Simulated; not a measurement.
Write a Python script for the program through its Python package that makes vertical energies of changing the electron count of CH5GeNS, SMILES N=[CH][GeH2][SH]. Use (for the species named): CAM-B3LYP, def2-SVPD basis, multiplicity 1.

| atom | x (Å) | y (Å) | z (Å) |
| --- | --- | --- | --- |
| N | 0.8269 | 1.4667 | -1.1464 |
| C | -0.1086 | 0.7764 | -0.5885 |
| Ge | 0.3822 | -0.8648 | 0.2386 |
| S | -1.3021 | -1.8368 | 1.1209 |
| H | 0.5127 | 2.3897 | -1.6297 |
| H | -1.1472 | 1.0994 | -0.5770 |
| H | 1.0843 | -1.8016 | -0.7976 |
| H | 1.4786 | -0.5524 | 1.3699 |
| H | -1.6383 | -0.7228 | 1.9927 |

`ip_ch5gens.py`
```python
"""Removing and adding an electron on CH5GeNS at fixed geometry."""

import dft as az

config = {
    "basis_set": "def2-SVPD",
    "functional": "CAM-B3LYP",
}


def single_point(molecule, charge=0, unpaired=0):
    calc = (
        molecule.calculation()
        .basis(gaussian=config["basis_set"])
        .functional(config["functional"])
    )
    if charge:
        calc = calc.charge(charge)
    if unpaired:
        calc = calc.spin("collinear", total=unpaired)
    return calc.run().report["free_energy_ev"]

geometry_ang = [
    ("N", (0.8269, 1.4667, -1.1464)),
    ("C", (-0.1086, 0.7764, -0.5885)),
    ("Ge", (0.3822, -0.8648, 0.2386)),
    ("S", (-1.3021, -1.8368, 1.1209)),
    ("H", (0.5127, 2.3897, -1.6297)),
    ("H", (-1.1472, 1.0994, -0.577)),
    ("H", (1.0843, -1.8016, -0.7976)),
    ("H", (1.4786, -0.5524, 1.3699)),
    ("H", (-1.6383, -0.7228, 1.9927)),
]
molecule = az.Crystal.molecule()
for symbol, xyz in geometry_ang:
    molecule = molecule.atom(symbol, xyz)

# delta-SCF style differences, no relaxation
parent = single_point(molecule, 0, 0)
cation = single_point(molecule, 1, 1)
print(f"E(N)   = {parent:.5f} eV")
print(f"E(N-1) = {cation:.5f} eV  (1 unpaired)")
print(f"vertical ionisation energy {cation - parent:.3f} eV")
anion = single_point(molecule, -1, 1)
print(f"E(N+1) = {anion:.5f} eV  (1 unpaired)")
print(f"vertical electron affinity {parent - anion:.3f} eV" + ("" if anion < parent else " (unbound in this basis)"))
print(f"fundamental gap IP - EA = {cation + anion - 2 * parent:.3f} eV")
```

Running `python ip_ch5gens.py` prints:
```text
E(N)   = -69951.44923 eV
E(N-1) = -69941.89784 eV  (1 unpaired)
vertical ionisation energy 9.551 eV
E(N+1) = -69951.01059 eV  (1 unpaired)
vertical electron affinity -0.439 eV (unbound in this basis)
fundamental gap IP - EA = 9.990 eV
```

At this unrelaxed geometry removing an electron costs 9.55 eV and an added one is unbound in this basis (by 0.44 eV).

Notes:
- Total energies depend on the basis set; only differences at equal settings carry meaning.
- The geometry is a force-field or estimated start, not a minimum of this method, and the basis set is short of its limit. All parts are taken at fixed geometry, without zero-point energy. At an unrelaxed start these energies can be a whole eV from those at the minimum, and a small affinity can change sign.
- A negative electron affinity means that the anion is unbound here; its size hangs on the basis and tends to about zero as the basis grows, and so does its part in any gap built on it.
- Timing: 55 s on 1 thread of AMD EPYC 9B14 (Zen 4) (shared host), peak memory 0.95 GiB.
